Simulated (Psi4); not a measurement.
# wB97X-V/def2-TZVP (core potential) run of AgF (SMILES [F][Ag])

What is the vertical singlet–triplet gap of AgF at wB97X-V/def2-TZVP (core potential)? 

Program for the calculation: Psi4 1.11.

1 further run of the same task is left out (set aside as unsound or not needed).

### Step 1. Starting point

AgF: 2 atoms, total charge 0, spin state singlet. SMILES: `[F][Ag]`. The coordinates come from a PBE0-D4/def2-TZVP relaxation.

Bond lengths: F1–Ag2 1.986 Å.

### Step 2. The energy at wB97X-V/def2-TZVP (core potential)

agf.xyz reads:

```xyz
2
AgF
F      0.860000    -0.334300     0.425600
Ag    -0.830500     0.274100    -0.421500
```

run.py reads:

```python
import numpy as np
from ase.calculators.psi4 import Psi4
from ase.io import read

mol = read('agf.xyz')
calc = Psi4(atoms=mol, method='wb97x-v', basis='def2-TZVP', memory='1600MB', num_threads=1, charge=0, multiplicity=1, label='calc')
calc.psi4.set_options({'puream': True, 'e_convergence': 1e-09, 'd_convergence': 1e-08, 'scf_type': 'pk', 'dft_radial_points': 99, 'dft_spherical_points': 590})
mol.calc = calc

print(f'energy: {mol.get_potential_energy():.6f} eV')
```

On the command line:

```sh
$ python run.py
```

calc.dat (excerpt; [...] marks lines left out):

```text
[...]
    !!!  WARNING: ECP capability is in beta. Please check occupations closely.  !!!
[...]
  Running in c1 symmetry.
[...]
  Nuclear repulsion =   45.555955651914481
[...]
  Multiplicity = 1
[...]
  Nalpha       = 14
  Nbeta        = 14
[...]
    Number of basis functions: 71
[...]
   @RKS iter   1:  -246.64296503340302   -5.12371e-01   8.85632e-03 ADIIS/DIIS
[...]
   @RKS iter  12:  -246.79871081370803   -2.89049e-11   8.14648e-09 DIIS
[...]
    Orbital Energies [Eh]
    ---------------------
    Doubly Occupied:
       1A    -24.617564     2A     -3.867448     3A     -2.466787
       4A     -2.466564     5A     -2.466564     6A     -1.142780
       7A     -0.501237     8A     -0.479710     9A     -0.479710
      10A     -0.464506    11A     -0.464506    12A     -0.384371
      13A     -0.384371    14A     -0.379281
[...]
  @RKS Final Energy:  -246.79871081370803
   => Energetics <=
    Nuclear Repulsion Energy =             45.5559556519144806
    One-Electron Energy =                -492.5566884816497577
    Two-Electron Energy =                 217.1733735155112299
    DFT Exchange-Correlation Energy =     -17.0842228051905032
    Empirical Dispersion Energy =           0.0000000000000000
    VV10 Nonlocal Energy =                  0.1128713057065281
    Total Energy =                       -246.7987108137080270
[...]
 Multipole Moments:
 ------------------------------------------------------------------------------------
     Multipole            Electronic (a.u.)      Nuclear  (a.u.)        Total (a.u.)
 ------------------------------------------------------------------------------------
 L = 1.  Multiply by 2.5417464519 to convert [e a0] to [Debye]
 Dipole X            :        -17.3021192           15.2537987           -2.0483206
 Dipole Y            :          6.2269206           -5.4897433            0.7371773
 Dipole Z            :         -8.6699942            7.6435923           -1.0264019
 Magnitude           :                                                    2.4067713
[...]
```

The script printed:

```text
energy: -6715.734990 eV
```

Wall time 11 s (1 thread of Intel Xeon Platinum 8559C (Emerald Rapids), shared host); peak memory 0.49 GiB.

### Step 3. The triplet at the same level

agf.dat reads:

```
memory 1600 mb

molecule molecule1 {
  0 3
  F      1.62516447    -0.63173544     0.80426744
  Ag    -1.56941755     0.51797393    -0.79651956
  units au
  symmetry c1
  no_reorient
  no_com
}

set basis def2-TZVP
set reference uks
set puream true
set e_convergence 1e-09
set d_convergence 1e-08
set scf_type pk
set dft_radial_points 99
set dft_spherical_points 590
set maxiter 200

e_tot, wfn = energy("wb97x-v", return_wfn=True)
```

On the command line:

```sh
$ psi4 -n 1 agf.dat agf.out
```

agf.out (excerpt; [...] marks lines left out):

```text
[...]
    !!!  WARNING: ECP capability is in beta. Please check occupations closely.  !!!
[...]
  Running in c1 symmetry.
[...]
  Nuclear repulsion =   45.555955623270691
[...]
  Multiplicity = 3
[...]
  Nalpha       = 15
  Nbeta        = 13
[...]
    Number of basis functions: 71
[...]
   @UKS iter   1:  -246.52732158668667   -4.06717e-01   9.20587e-03 ADIIS/DIIS
[...]
   @UKS iter  19:  -246.69091148182022   -2.78533e-12   4.85725e-09 DIIS
[...]
   @S^2 Observed:                2.004944427E+00
[...]
    Orbital Energies [Eh]
    ---------------------
    Alpha Occupied:
       1A    -24.739417     2A     -3.958772     3A     -2.574758
       4A     -2.544753     5A     -2.544753     6A     -1.265836
       7A     -0.623815     8A     -0.559753     9A     -0.559753
      10A     -0.530911    11A     -0.530911    12A     -0.496621
      13A     -0.484694    14A     -0.484694    15A     -0.283821
    Alpha Virtual:
      16A      0.035968    17A      0.035968    18A      0.080395
      19A      0.138347    20A      0.240366    21A      0.240366
      22A      0.302571    23A      0.464826    24A      0.464826
      25A      0.494625    26A      0.494625    27A      0.522166
[...]
  @UKS Final Energy:  -246.69091148182022
   => Energetics <=
    Nuclear Repulsion Energy =             45.5559556232706910
    One-Electron Energy =                -490.3092452203795801
    Two-Electron Energy =                 214.9118164399235127
    DFT Exchange-Correlation Energy =     -16.9619491016905357
    Empirical Dispersion Energy =           0.0000000000000000
    VV10 Nonlocal Energy =                  0.1125107770556755
    Total Energy =                       -246.6909114818202227
[...]
 Multipole Moments:
 ------------------------------------------------------------------------------------
     Multipole            Electronic (a.u.)      Nuclear  (a.u.)        Total (a.u.)
 ------------------------------------------------------------------------------------
 L = 1.  Multiply by 2.5417464519 to convert [e a0] to [Debye]
 Dipole X            :         14.6879611          -15.1924532           -0.5044921
 Dipole Y            :         -3.9743222            4.1558857            0.1815635
 Dipole Z            :          7.6426675           -7.8954647           -0.2527971
 Magnitude           :                                                    0.5927765
[...]
```

It took 17 s on 1 thread of Intel Xeon Platinum 8559C (Emerald Rapids), shared host; peak memory 0.47 GiB.

### Step 4. Summary of results

At wB97X-V/def2-TZVP (core potential):

```
                                        quantity          value
                           singlet: total energy  -246.79871 Eh
                          singlet: dipole moment         6.12 D
                            singlet: HOMO energy      -10.32 eV
                            singlet: LUMO energy       -1.22 eV
                          singlet: HOMO–LUMO gap        9.10 eV
                           triplet: total energy  -246.69091 Eh
                          triplet: dipole moment         1.51 D
     triplet: HOMO energy (highest over α and β)       -7.72 eV
      triplet: LUMO energy (lowest over α and β)       -4.13 eV
                                   triplet: ⟨S²⟩          2.005
vertical energy of the triplet above the singlet       2.933 eV
```

**Reading.** At this shape the triplet lies 2.93 eV (68 kcal/mol) above the singlet.
